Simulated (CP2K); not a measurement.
# singlet [SiF3]−: levels of theory compared

Aim: a comparison of 3 runs (HF/3-21G, PM3, GFN1-xTB) of singlet [SiF3]−. 

Program for the calculation: CP2K 2026.2.

## 1. The structure to begin with

[SiF3]−: 4 atoms, total charge -1, spin state singlet. SMILES of the parent species: `F[Si](F)F`. Geometry: relaxed at PBE0-D4/def2-TZVP. That shape belongs to the parent species and isn't relaxed for this state.

Bond lengths: F1–Si2 1.581 Å, Si2–F3 1.581 Å, Si2–F4 1.581 Å. Angles: F1–Si2–F3 107.9°, F1–Si2–F4 107.9°, F3–Si2–F4 107.9°.

## 2. A single-point energy at HF/3-21G (run 1)

calc.inp

```
&GLOBAL
 PROJECT calc
 RUN_TYPE ENERGY
 PRINT_LEVEL MEDIUM
&END
&FORCE_EVAL
 METHOD Quickstep
 &DFT
  BASIS_SET_FILE_NAME ./3_21g.basis
  POTENTIAL_FILE_NAME POTENTIAL
  CHARGE -1
  &QS
   METHOD GAPW
   EPS_DEFAULT 1.0E-10
  &END
  &MGRID
   CUTOFF 280
   REL_CUTOFF 50
   NGRIDS 4
  &END
  &POISSON
   PERIODIC NONE
   POISSON_SOLVER WAVELET
  &END
  &SCF
   SCF_GUESS ATOMIC
   EPS_SCF 1.0E-07
   MAX_SCF 100
   ADDED_MOS 5
   &DIAGONALIZATION
    ALGORITHM STANDARD
   &END
   &MIXING
    METHOD DIRECT_P_MIXING
    ALPHA 0.4
   &END
  &END
  &XC
   &XC_FUNCTIONAL NONE
   &END
   &HF
    FRACTION 1
    &SCREENING
     EPS_SCHWARZ 1.0E-10
    &END
    &MEMORY
     MAX_MEMORY 1050
    &END
   &END
  &END
  &PRINT
   &MOMENTS
    PERIODIC F
    REFERENCE COM
    MAX_MOMENT 1
   &END
   &MO ON
    ENERGIES T
    OCCUPATION_NUMBERS T
    NDIGITS 6
    &EACH
     QS_SCF 0
    &END
    ADD_LAST NUMERIC
   &END
   &LOWDIN ON
   &END
   &HIRSHFELD OFF
   &END
  &END
 &END
 &SUBSYS
  &CELL
   ABC 12.1 12.1 12.1
   PERIODIC NONE
  &END
  &COORD
   UNIT bohr
   F      1.4831515    -0.9581667     2.1763976
   Si    -0.5343201     0.4026250     0.4427250
   F     -1.8788791    -1.6861081    -1.2176261
   F      0.9300476     2.2416498    -1.4014965
  &END
  &TOPOLOGY
   &CENTER_COORDINATES
   &END
  &END
  &KIND F
   BASIS_SET 3-21G
   POTENTIAL ALL
   LEBEDEV_GRID 194
   RADIAL_GRID 100
  &END
  &KIND Si
   BASIS_SET 3-21G
   POTENTIAL ALL
   LEBEDEV_GRID 194
   RADIAL_GRID 100
  &END
 &END
&END
```

Run with:

```console
$ OMP_NUM_THREADS=1 cp2k.psmp calc.inp > calc.out
```

What it wrote:

```text
CP2K| version string:                                       CP2K version 2026.2
[...]
 GLOBAL| Method name                                                        CP2K
[...]
 GLOBAL| Run type                                                         ENERGY
[...]
 DFT| Spin restricted Kohn-Sham (RKS) calculation                            RKS
 DFT| Multiplicity                                                             1
[...]
 DFT| Charge                                                                  -1
[...]
 QS| Method:                                                                GAPW
[...]
 QS| Density cutoff [a.u.]:                                                140.0
[...]
 QS| Relative density cutoff [a.u.]:                                        25.0
[...]
                             - Atoms:                                          4
[...]
                             - Spherical basis functions:                     40
[...]
 Number of electrons:                                                         42
[...]
     1 P_Mix/Diag. 0.40E+00    1.5     0.86467651      -592.7115026483 -5.93E+02
[...]
    14 DIIS/Diag.  0.63E-07    0.8     0.00000008      -584.2569556062  1.14E-13
  *** SCF run converged in    14 steps ***
[...]
  Overlap energy of the core charge distribution:               0.00000015026015
  Self energy of the core charge distribution:               -439.35057629912205
  Core Hamiltonian energy:                                   -172.17398533532804
  Hartree energy:                                              62.22222308916513
  Exchange-correlation energy:                                  0.00000000000000
  Hartree-Fock Exchange energy:                               -51.16253960218295
[...]
 ENERGY| Total FORCE_EVAL ( QS ) energy [hartree]           -584.256955606206475
[...]
```

It took 13 s on 1 thread of Arm Neoverse V1, shared host; peak memory 0.72 GiB.

## 3. A single-point energy at PM3 (run 2)

gas.inp

```
&GLOBAL
   PROJECT_NAME gas
   RUN_TYPE ENERGY
   PRINT_LEVEL MEDIUM
&END GLOBAL

&FORCE_EVAL
   METHOD Quickstep
   &DFT
      CHARGE -1
      &QS
         METHOD PM3
         EPS_DEFAULT 1.0E-10
         &SE
            &COULOMB
               CUTOFF [angstrom] 50
               RC_RANGE [angstrom] 0
            &END COULOMB
            &EXCHANGE
               CUTOFF [angstrom] 50
               RC_RANGE [angstrom] 0
            &END EXCHANGE
         &END SE
      &END QS
      &POISSON
         PERIODIC NONE
         POISSON_SOLVER ANALYTIC
      &END POISSON
      &SCF
         SCF_GUESS ATOMIC
         EPS_SCF 1.0E-06
         MAX_SCF 30
         &OT
            MINIMIZER DIIS
            PRECONDITIONER FULL_ALL
         &END OT
         &OUTER_SCF
            EPS_SCF 1.0E-06
            MAX_SCF 5
         &END OUTER_SCF
      &END SCF
      &PRINT
         &MOMENTS
            PERIODIC F
            REFERENCE COM
            MAX_MOMENT 1
         &END MOMENTS
         &MO_CUBES
            NLUMO 1
            NHOMO -1
            WRITE_CUBE F
         &END MO_CUBES
         &HIRSHFELD OFF
         &END HIRSHFELD
      &END PRINT
   &END DFT
   &SUBSYS
      &CELL
         ABC 17.8 18.1 17.9
         PERIODIC NONE
      &END CELL
      &COORD
         F      0.784850    -0.507040     1.151700
         Si    -0.282750     0.213060     0.234280
         F     -0.994260    -0.892250    -0.644340
         F      0.492160     1.186230    -0.741640
      &END COORD
      &TOPOLOGY
         &CENTER_COORDINATES
         &END CENTER_COORDINATES
      &END TOPOLOGY
   &END SUBSYS
&END FORCE_EVAL
```

Run with:

```console
$ OMP_NUM_THREADS=1 cp2k.psmp -i gas.inp > gas.out 2>&1
```

What it wrote:

```text
CP2K| version string:                                       CP2K version 2026.2
[...]
 GLOBAL| Method name                                                        CP2K
[...]
 GLOBAL| Run type                                                         ENERGY
[...]
                             - Atoms:                                          4
[...]
                             - Spherical basis functions:                     16
[...]
 Number of electrons:                                                         26
[...]
     1 OT DIIS     0.15E+00    0.0     0.28978968       -49.9997061015 -5.00E+01
[...]
    21 OT DIIS     0.15E+00    0.0     0.00000076       -51.4710704546 -2.66E-11
  *** SCF run converged in    21 steps ***
  Core-core repulsion energy [eV]:                           1206.12238781333258
  Core Hamiltonian energy [eV]:                             -2490.52106118737129
  Two-electron integral energy [eV]:                         -232.40076455006630
  Electronic energy [eV]:                                   -2606.72144346240430
  Total energy [eV]:                                        -1400.59905564907172
  Atomic reference energy [eV]:                              1387.49739947865214
  Heat of formation [kcal/mol]:                              -302.13139273286811
[...]
 SE_DIPOLE| Moment [Debye]         -1.92651487       1.45269533       1.59697680
 SE_DIPOLE| Derivative [a.u.]       0.00000000       0.00000000       0.00000000
 *** WARNING in qs_scf_post_se.F:140 :: Printing of MO cube files not ***
 *** implemented for Semi-Empirical method.                           ***
 ENERGY| Total FORCE_EVAL ( QS ) energy [hartree]            -51.471070454640333
[...]
```

It took 0.4 s on 1 thread of Arm Neoverse V1, shared host.

## 4. The energy at GFN1-xTB (run 3)

run.inp

```
&global
  project run
  run_type ENERGY
  print_level MEDIUM
&end

&force_eval
  method QUICKSTEP
  &dft
    charge -1
    &qs
      method XTB
      eps_default 1.0E-10
      &xtb
        gfn_type 1
        check_atomic_charges F
      &end
    &end
    &poisson
      periodic NONE
      poisson_solver ANALYTIC
    &end
    ! SCF settings
    &scf
      scf_guess ATOMIC
      eps_scf 1.0E-06
      max_scf 30
      &ot
        minimizer CG
        preconditioner FULL_ALL
      &end
      &outer_scf
        eps_scf 1.0E-06
        max_scf 10
      &end
    &end
    &print
      &moments
        periodic F
        reference COM
        max_moment 1
      &end
      &mo_cubes
        nlumo 1
        nhomo -1
        write_cube F
      &end
      &hirshfeld OFF
      &end
    &end
  &end
  &subsys
    &cell
      abc 13.8 14.1 13.9
      periodic NONE
    &end
    &coord
      SCALED T
      F    0.56446051   0.45361489   0.56810576
      Si   0.48709819   0.50468582   0.50210432
      F    0.43553949   0.42629504   0.43889424
      F    0.54325109   0.57370496   0.43189424
    &end
  &end
&end
```

Run with:

```console
$ OMP_NUM_THREADS=1 cp2k.psmp run.inp > run.out
```

What it wrote:

```text
CP2K| version string:                                       CP2K version 2026.2
[...]
 GLOBAL| Method name                                                        CP2K
[...]
 GLOBAL| Run type                                                         ENERGY
[...]
                             - Atoms:                                          4
[...]
                             - Spherical basis functions:                     21
[...]
 Number of electrons:                                                         26
[...]
     1 OT CG       0.15E+00    0.0     0.06267945       -17.5847943814 -1.76E+01
[...]
     7 OT CG       0.20E+00    0.0     0.00000041       -17.6466557385 -3.99E-10
  *** SCF run converged in     7 steps ***
[...]
 TB_DIPOLE| Moment [Debye]         -0.61039482       0.45989860       0.50570468
 TB_DIPOLE| Derivative [a.u.]       0.00000000       0.00000000       0.00000000
[...]
 ENERGY| Total FORCE_EVAL ( QS ) energy [hartree]            -17.646655738484156
[...]
```

It took 0.4 s on 1 thread of Arm Neoverse V1, shared host.

## 5. All runs side by side

| run | level | scheme | SCF convergence threshold | energy (Eh) | HOMO energy (eV) | wall time |
| --- | --- | --- | --- | --- | --- | --- |
| 1 | HF/3-21G | GAPW | 1e-07 | -584.256956 | -0.90 | 13 s |
| 2 | PM3 | – | 1e-06 | -51.471070 | – | 0.4 s |
| 3 | GFN1-xTB | – | 1e-06 | -17.646656 | -2.12 | 0.4 s |

## 6. What came out

| quantity | value |
| --- | --- |
| run 3: total energy | -17.64666 Eh |
| run 3: HOMO energy | -2.12 eV |
| run 3: dispersion energy | -1.68 kJ/mol |

Force-field and semi-empirical energies have zeros of their own, so their totals don't compare. All runs together took 14 s, the longest 13 s.
